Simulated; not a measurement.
# NiGe: magnetic states, part 3 of 3

This session on NiGe sets out to relax the cell, then find which magnetic order is lowest.

DFT PBE, scalar-relativistic, plane waves, PAW for the base; runs at other levels say so in their headings and inputs. Steps at another level of theory say so in their titles or inputs.

## (8) Start: large parallel starting moments, with r2SCAN

The input, input.yaml:

```yaml
crystal:
  lattice:
    - [1.506893814, 1.506893814, 3.5312425042]
    - [1.506893814, 3.5312425042, 1.506893814]
    - [3.5312425042, 1.506893814, 1.506893814]
  atoms:
    - { symbol: Ni, position: [0.0, 0.0, 0.0], spin: 2.5 }
    - { symbol: Ge, position: [0.5, 0.5, 0.5] }
basis:
  ecutwfc: 500
kpoints:
  mp_grid: { grid: [18, 18, 18] }
hamiltonian:
  xc: r2scan
scf:
  occupations: { method: gaussian, width: 0.1 }
  lower_state_search: "off"
output:
  forces: true
  stress: true
  eigenvalues: true
  populations: true
magnetization:
  spin_polarized: true
```

Launch:

```console
$ dft run input.yaml --threads 1 --pin off --max-ram 2560MiB --backend cpu --events-out ev --progress --plain --runs-dir out
```

Log (excerpt; [...] marks lines left out):

```text
Warning: RAYON_NUM_THREADS=1 ignored (pool sized by the plan → 1); use --threads N
[...]
Pseudopotentials: kind: paw
Pseudopotential: Ni, paw, valence charge 18, recommended cutoff 500 eV (meta_gga), Ni.paw
Pseudopotential: Ge, paw, valence charge 14, recommended cutoff 500 eV (meta_gga), Ge.paw
Functional definition: r2SCAN
[...]
Crystal: 2 atoms, lattice volume = 26.821 Å³
Basis set: ecut = 500 eV, 679 PW (Γ), FFT grids on a1−a3, a2−a3, a3, exchange–correlation on 96×96×128 points (64 copies of the dense FFT grid, shifted against one another)
[...]
WARN: the starting moments were not kept: the SCF closed with an absolute magnetisation of 2.4e-5 μB, where they sum to 2.5 μB in size (1 site). That is at most 0.1 of that sum. Measured as dr2_m measures the in/out step, that magnetisation stands 1.0e-9 eV from none, at or under the [...]
Fermi energy:    15.419455 eV
[...]
--- Forces (eV/Å), atoms counted from 1 ---
  atom   1  Ni     0.00000000    -0.00000000    -0.00000000
  atom   2  Ge     0.00000000     0.00000000     0.00000000
[...]
--- Stress (GPa, compression-positive) ---
       -5.134635      -0.748032      -0.748032
       -0.748032      -5.134635      -0.748032
       -0.748032      -0.748032      -5.134635
  P = ⅓ Tr σ = -5.1346 GPa (-51.346 kbar)
--- Band table (eV; the first three rows and the last of 1160) ---
[... band rows left out ...]
[...]
--- Löwdin populations: 2 sites ---
  site symbol       q [e]    m [muB]
     0     Ni     17.4942    -0.0000
     1     Ge     14.3325    -0.0000
  spilling = 0.005418 (of n_electrons = 32.000000)
```

Run time: 3.1 min. Hardware: 1 thread of Intel Xeon at 2.70GHz, shared host; peak memory 0.94 GiB.

This run gives -5074.0878 eV/atom at zero smearing, pressure -5.13 GPa and no gap on the mesh. The moments have vanished. The log warns that the starting moments were lost; that the state wasn't tested for a lower one.

## (9) Which state is lowest with r2SCAN

All runs keep the base geometry. Energies are extrapolated to zero smearing. The moments by site are integrated in spheres around the atoms, sized by the neighbour distance.

```csv
start,ends,energy above the lowest (meV/atom),site moments (μB),gap on the mesh (eV),pressure (GPa),CPU time
no spin,non-magnetic (imposed),0.00,none,metal,-5.1,31 s
large parallel starting moments,non-magnetic,0.00,none over 0.05,metal,-5.1,3.1 min
```

## (10) Summary of results

What follows sums up all 3 parts. Changes of volume or cell count from the first structure of part 1.

| quantity | value |
| --- | --- |
| relaxed cell (conventional) | a = 2.863 Å, b = 2.863 Å, c = 11.336 Å, α = 90.00°, β = 90.00°, γ = 120.00° |
| space group (0.01 Å) | R-3m (No. 166) |
| volume | 13.41 Å³/atom |
| formation energy (elements from runs with the same settings, not shown) | -0.08 eV/atom |
| magnetic state | non-magnetic from all starts in the table |
| magnetic state with r2SCAN | non-magnetic from all starts in the table |

What this shows: Relaxation raised the volume by 3.4 %. All starts in the table end without moments: as far as tried, the cell is non-magnetic at this level. No start in the table with r2SCAN keeps a moment. A spin-polarised run here lost its starting moments, which speaks against magnetism, though one start doesn't rule it out.
